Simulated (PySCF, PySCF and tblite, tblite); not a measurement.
# CoH(CO)4 (C4HCoO4): a path driven as pseudorotation, and NMR exchange

Aim: the barrier and rate of pseudorotation in CoH(CO)4 (C4HCoO4) (`[H][Co](<-[C-]#[O+])(<-[C-]#[O+])(<-[C-]#[O+])<-[C-]#[O+]`), and what it does to NMR lines.

Programs: PySCF 2.14.0 with density-fitted response routines of our own, and tblite 0.8.0. All values are computed, except where a source is named. Atoms count from 0 throughout.

## (1) The starting structure

10 atoms, charge 0, multiplicity 1; geometry from: force field or distance geometry start.

Bonds of the start (Å): C2–O3 1.15, C4–O5 1.13, C6–O7 1.14, C8–O9 1.14, Co0–C2 1.75, Co0–C4 1.79, Co0–C6 1.81, Co0–C8 1.80, Co0–H1 1.43.

## (2) GFN2-xTB relaxation, start minimum

Job settings and geometry (Å):

```
{"job": {"xc": "GFN2-xTB", "basis": "xTB", "kind": "relax"}, "charge": 0, "multiplicity": 1}
Co     0.008300    -0.005400     0.203600
H     -0.009700     0.008900     1.634200
C      0.010500    -0.006400    -1.550600
O     -0.002500     0.014400    -2.700600
C      1.791200     0.000400     0.357700
O      2.920300     0.004200     0.459600
C     -0.898100     1.552700     0.329000
O     -1.460100     2.536300     0.434000
C     -0.888100    -1.560200     0.350000
O     -1.462800    -2.540300     0.460600
```

The run is started by

```console
> OMP_NUM_THREADS=1 python ens_run.py task.json out
```

One launch serves the whole session.

Output:

```text
step      E/eV     max force
  0    -786.64320    1.302
  1    -786.61305    3.019
  2    -786.65401    0.163
  3    -786.65396    0.323
  4    -786.65467    0.058
  5    -786.65485    0.043
  6    -786.65502    0.095
  7    -786.65508    0.074
  8    -786.65514    0.018
  9    -786.65517    0.015
 10    -786.65520    0.024
 11    -786.65522    0.040
 12    -786.65525    0.018
 13    -786.65526    0.011
 14    -786.65527    0.008
 15    -786.65527    0.013
 16    -786.65529    0.016
 17    -786.65530    0.011
 18    -786.65530    0.006
 19    -786.65531    0.010
 20    -786.65531    0.010
 21    -786.65532    0.007
 22    -786.65532    0.003
 23    -786.65532    0.003
```

Relaxing gained 0.012 eV and moved the atoms by 0.01 Å on average (rms).

## (3) Relaxed scan, berry

Job settings and geometry (Å):

```
{"job": {"xc": "GFN2-xTB", "basis": "xTB", "coordinate": [["a", [4, 0, 1], 0.5], ["a", [4, 0, 2], 0.5], ["a", [4, 0, 6], -0.5], ["a", [4, 0, 8], -0.5]], "kind": "drive"}, "charge": 0, "multiplicity": 1}
Co    -0.000517    -0.000279     0.201930
H     -0.005507     0.002511     1.641250
C      0.002973     0.000087    -1.556703
O      0.004120     0.003838    -2.694980
C      1.791688     0.000566     0.349687
O      2.924240     0.001995     0.464360
C     -0.896690     1.552689     0.333319
O     -1.462504     2.535484     0.432543
C     -0.893199    -1.554601     0.345984
O     -1.455712    -2.537637     0.460094
```

Output:

```text
point  coordinate     E/eV
  0    -22.100     -786.64745
  1    -14.800     -786.63079
  2     -7.200     -786.61526
  3      0.400     -786.60904
  4      8.000     -786.61648
  5     15.600     -786.63513
  6     22.900     -786.65497
  7     30.000     -786.66439
```

The highest point is number 3, 0.9 kcal/mol above the first.

## (4) Nudged elastic band, leg 1

Changed since step 3:

```diff
@@ -1,2 +1,2 @@
-{"job": {"xc": "GFN2-xTB", "basis": "xTB", "coordinate": [["a", [4, 0, 1], 0.5], ["a", [4, 0, 2], 0.5], ["a", [4, 0, 6], -0.5], ["a", [4, 0, 8], -0.5]], "kind": "drive"}, "charge": 0, "multiplicity": 1}
+{"job": {"xc": "GFN2-xTB", "basis": "xTB", "kind": "neb"}, "charge": 0, "multiplicity": 1}
 Co    -0.000517    -0.000279     0.201930
```

Output:

```text
image   E - E0 / eV
  0       0.0000
  1       0.0161
  2       0.0407
  3       0.0458
  4       0.0221
  5      -0.0045
  6      -0.0130
```

The highest point is number 3, 1.1 kcal/mol above the first.

## (5) Saddle search, leg 1

Job settings and geometry (Å):

```
{"job": {"xc": "GFN2-xTB", "basis": "xTB", "kind": "saddle"}, "charge": 0, "multiplicity": 1}
Co    -0.132975     0.001095     0.191924
H     -0.748568     0.003263     1.521240
C     -0.380681    -0.007878    -1.566157
O     -0.527491    -0.015884    -2.696246
C      1.674011     0.005338     0.554672
O      2.797305     0.008427     0.725192
C     -0.539066     1.710285     0.281154
O     -0.802918     2.816635     0.348029
C     -0.538495    -1.707387     0.285999
O     -0.801120    -2.813893     0.354192
```

Output:

```text
step      E/eV     max force
  0    -786.60948   0.0468
  1    -786.61084   0.1499
  2    -786.61018   0.0614
  3    -786.61064   0.0194
  4    -786.61105   0.1377
  5    -786.61082   0.0323
  6    -786.61100   0.0064
  7    -786.61114   0.0667
  8    -786.61108   0.0054
  9    -786.61116   0.0235
 10    -786.61112   0.0036
lowest wavenumbers (cm-1): -71.2 46.8 57.2 64.6 81.0 167.1
```

Point group Cs; 1 imaginary mode, 71i cm⁻¹, carried by O7, O9, H1, C4. Steps downhill from it reached both ends.

## (6) DFT refinement, start: PBE0-D3(BJ)/def2-SVP

Job settings and geometry (Å):

```
{"job": {"xc": "PBE0", "basis": "def2-SVP", "kind": "refine"}, "charge": 0, "multiplicity": 1}
Co    -0.000517    -0.000279     0.201930
H     -0.005507     0.002511     1.641250
C      0.002973     0.000087    -1.556703
O      0.004120     0.003838    -2.694980
C      1.791688     0.000566     0.349687
O      2.924240     0.001995     0.464360
C     -0.896690     1.552689     0.333319
O     -1.462504     2.535484     0.432543
C     -0.893199    -1.554601     0.345984
O     -1.455712    -2.537637     0.460094
```

Output:

```text
step      E/eV     max force
  0    -49946.25949   1.0971
  1    -49946.37411   0.1957
  2    -49946.38836   0.7114
  3    -49946.39251   0.9571
  4    -49946.38205   1.1220
  5    -49946.39806   0.2670
  6    -49946.39820   0.1329
  7    -49946.39804   0.3105
  8    -49946.39830   0.1499
  9    -49946.39886   0.0617
 10    -49946.39894   0.0226
 11    -49946.39893   0.0139
```

Run time: 3.2 min. Hardware: 1 thread of Arm Neoverse V1, shared host; peak memory 0.65 GiB.

The energy fell by 0.139 eV, and the atoms moved 0.14 Å (root mean square).

DFT refinement, saddle of leg 1: PBE0-D3(BJ)/def2-SVP:

Job settings and geometry (Å):

```
{"job": {"xc": "PBE0", "basis": "def2-SVP", "kind": "refine"}, "charge": 0, "multiplicity": 1}
Co    -0.124126     0.000390     0.186441
H     -0.610066     0.003574     1.560863
C     -0.378258    -0.004607    -1.566523
O     -0.551751    -0.007843    -2.692784
C      1.680185     0.003189     0.550312
O      2.789215     0.004937     0.795668
C     -0.569550     1.705178     0.261743
O     -0.837634     2.811700     0.309215
C     -0.566101    -1.704859     0.270848
O     -0.831915    -2.811659     0.324217
```

Output:

```text
step      E/eV     max force
  0    -49946.03054   1.6066
  1    -49946.09918   0.7546
  2    -49946.13332   0.4400
  3    -49946.13700   0.3979
  4    -49946.12971   0.8036
  5    -49946.14135   0.4207
  6    -49946.14152   0.4776
  7    -49946.14381   0.6064
  8    -49946.14517   0.4651
  9    -49946.15231   0.5562
 10    -49946.15200   0.5025
 11    -49946.13459   0.8651
 12    -49946.15545   0.2373
 13    -49946.15407   0.2954
 14    -49946.15214   0.2423
 15    -49946.15179   0.5119
 16    -49946.15092   0.1401
 17    -49946.14748   0.1644
 18    -49946.14368   0.2718
 19    -49946.14314   0.1288
 20    -49946.13972   0.4133
 21    -49946.14232   0.1804
 22    -49946.14271   0.1398
 23    -49946.14052   0.2500
 24    -49946.14256   0.1289
```

Run time: 6.7 min. Hardware: 1 thread of Arm Neoverse V1, shared host; peak memory 0.66 GiB.

Diagnosis: The run ended before it met its thresholds. Numbers from the part that failed are no properties of the molecule.

## (7) Shieldings, start: PBE/pcSseg-2+pcSseg-1

Job settings and geometry (Å):

```
{"job": {"kind": "nmr", "xc": "PBE", "basis": {"default": "pcSseg-1", "Co": "pcSseg-2"}, "pop": false}, "charge": 0, "multiplicity": 1}
Co    -0.000517    -0.000279     0.201930
H     -0.005507     0.002511     1.641250
C      0.002973     0.000087    -1.556703
O      0.004120     0.003838    -2.694980
C      1.791688     0.000566     0.349687
O      2.924240     0.001995     0.464360
C     -0.896690     1.552689     0.333319
O     -1.462504     2.535484     0.432543
C     -0.893199    -1.554601     0.345984
O     -1.455712    -2.537637     0.460094
```

Output:

```text
coarse grid: 51472 points
cycle   1  E = -1817.5551109058  dE =  1.877e+01  |g| = 8.781e+00  |ddm| = 4.115e+00
cycle   2  E = -1601.3274298495  dE =  2.162e+02  |g| = 4.596e+01  |ddm| = 2.969e+01
cycle   3  E = -1713.5681485813  dE = -1.122e+02  |g| = 3.077e+01  |ddm| = 1.650e+01
cycle   4  E = -1769.0026746616  dE = -5.543e+01  |g| = 2.428e+01  |ddm| = 1.268e+01
cycle   5  E = -1778.8613446092  dE = -9.859e+00  |g| = 2.134e+01  |ddm| = 4.861e+00
cycle   6  E = -1782.7680045716  dE = -3.907e+00  |g| = 1.903e+01  |ddm| = 7.416e+00
cycle   7  E = -1798.9718511997  dE = -1.620e+01  |g| = 1.627e+01  |ddm| = 9.140e+00
cycle   8  E = -1802.4386796415  dE = -3.467e+00  |g| = 1.438e+01  |ddm| = 5.365e+00
cycle   9  E = -1806.5676164212  dE = -4.129e+00  |g| = 1.313e+01  |ddm| = 5.623e+00
cycle  10  E = -1651.0023357639  dE =  1.556e+02  |g| = 1.759e+01  |ddm| = 7.752e+01
cycle  11  E = -1798.7029189188  dE = -1.477e+02  |g| = 1.206e+01  |ddm| = 7.717e+01
cycle  12  E = -1811.6673343451  dE = -1.296e+01  |g| = 1.035e+01  |ddm| = 7.840e+00
cycle  13  E = -1752.6619914744  dE =  5.901e+01  |g| = 1.391e+01  |ddm| = 2.814e+01
cycle  14  E = -1833.9883612010  dE = -8.133e+01  |g| = 3.541e+00  |ddm| = 2.882e+01
cycle  15  E = -1820.8371571802  dE =  1.315e+01  |g| = 8.911e+00  |ddm| = 5.396e+00
cycle  16  E = -1831.8310354164  dE = -1.099e+01  |g| = 6.045e+00  |ddm| = 4.958e+00
cycle  17  E = -1833.0184495938  dE = -1.187e+00  |g| = 5.206e+00  |ddm| = 1.325e+00
cycle  18  E = -1832.3781556017  dE =  6.403e-01  |g| = 5.479e+00  |ddm| = 6.203e-01
cycle  19  E = -1834.7936021144  dE = -2.415e+00  |g| = 3.352e+00  |ddm| = 1.046e+00
cycle  20  E = -1835.9470788114  dE = -1.153e+00  |g| = 1.292e+00  |ddm| = 1.323e+00
cycle  21  E = -1835.5803270741  dE =  3.668e-01  |g| = 2.136e+00  |ddm| = 9.420e-01
cycle  22  E = -1835.8316325196  dE = -2.513e-01  |g| = 1.590e+00  |ddm| = 5.172e-01
cycle  23  E = -1835.9940724836  dE = -1.624e-01  |g| = 1.047e+00  |ddm| = 3.458e-01
cycle  24  E = -1836.0199562486  dE = -2.588e-02  |g| = 9.430e-01  |ddm| = 6.867e-01
cycle  25  E = -1836.1166605908  dE = -9.670e-02  |g| = 9.220e-02  |ddm| = 3.805e-01
cycle  26  E = -1836.1181196927  dE = -1.459e-03  |g| = 4.937e-02  |ddm| = 8.690e-02
cycle  27  E = -1836.1183996874  dE = -2.800e-04  |g| = 2.783e-02  |ddm| = 2.817e-02
cycle  28  E = -1836.1184756384  dE = -7.595e-05  |g| = 1.486e-02  |ddm| = 1.868e-02
cycle  29  E = -1836.1185033961  dE = -2.776e-05  |g| = 3.183e-03  |ddm| = 7.518e-03
cycle  30  E = -1836.1185055512  dE = -2.155e-06  |g| = 9.887e-04  |ddm| = 2.906e-03
final grid: 108328 points
cycle  31  E = -1836.1185507818  dE =  2.024e-06  |g| = 3.786e-03  |ddm| = 3.255e-03
cycle  32  E = -1836.1184527431  dE =  9.804e-05  |g| = 3.069e-02  |ddm| = 1.080e-02
cycle  33  E = -1836.1185440322  dE = -9.129e-05  |g| = 8.378e-03  |ddm| = 9.220e-03
cycle  34  E = -1836.1185530141  dE = -8.982e-06  |g| = 3.797e-04  |ddm| = 3.367e-03
cycle  35  E = -1836.1185530489  dE = -3.480e-08  |g| = 4.756e-05  |ddm| = 3.099e-04
cycle  36  E = -1836.1185530490  dE = -1.355e-10  |g| = 3.189e-05  |ddm| = 2.909e-05
cycle  37  E = -1836.1185530492  dE = -1.592e-10  |g| = 2.503e-06  |ddm| = 1.630e-05
converged SCF energy = -1836.1185530492

GIAO shielding tensors (ppm)
atom      isotropic    diamagn.    paramagn.     s11        s22        s33       span
  0 Co   -1558.850    2172.277   -3731.127  -2013.986  -1332.031  -1330.533    683.453
  1 H       36.930      30.847       6.083     26.965     41.908     41.918     14.953
  2 C      -35.197     255.534    -290.731   -172.586   -172.544    239.538    412.124
  3 O      -99.523     402.499    -502.022   -298.012   -297.636    297.078    595.090
  4 C      -21.444     252.357    -273.801   -174.583   -155.673    265.923    440.506
  5 O      -69.389     402.335    -471.724   -327.286   -249.724    368.843    696.129
  6 C      -21.449     252.349    -273.798   -174.572   -155.636    265.860    440.432
  7 O      -69.188     402.329    -471.517   -327.216   -249.235    368.886    696.102
  8 C      -21.463     252.362    -273.826   -174.569   -155.669    265.848    440.417
  9 O      -69.497     402.333    -471.830   -327.394   -249.726    368.629    696.023
```

It took 75 s on 1 thread of Arm Neoverse V1, shared host; peak memory 0.81 GiB.

Key values: HOMO -6.49 eV, LUMO -2.19 eV; dipole 0.17 D.

(Part 1 of 2 ends here.)
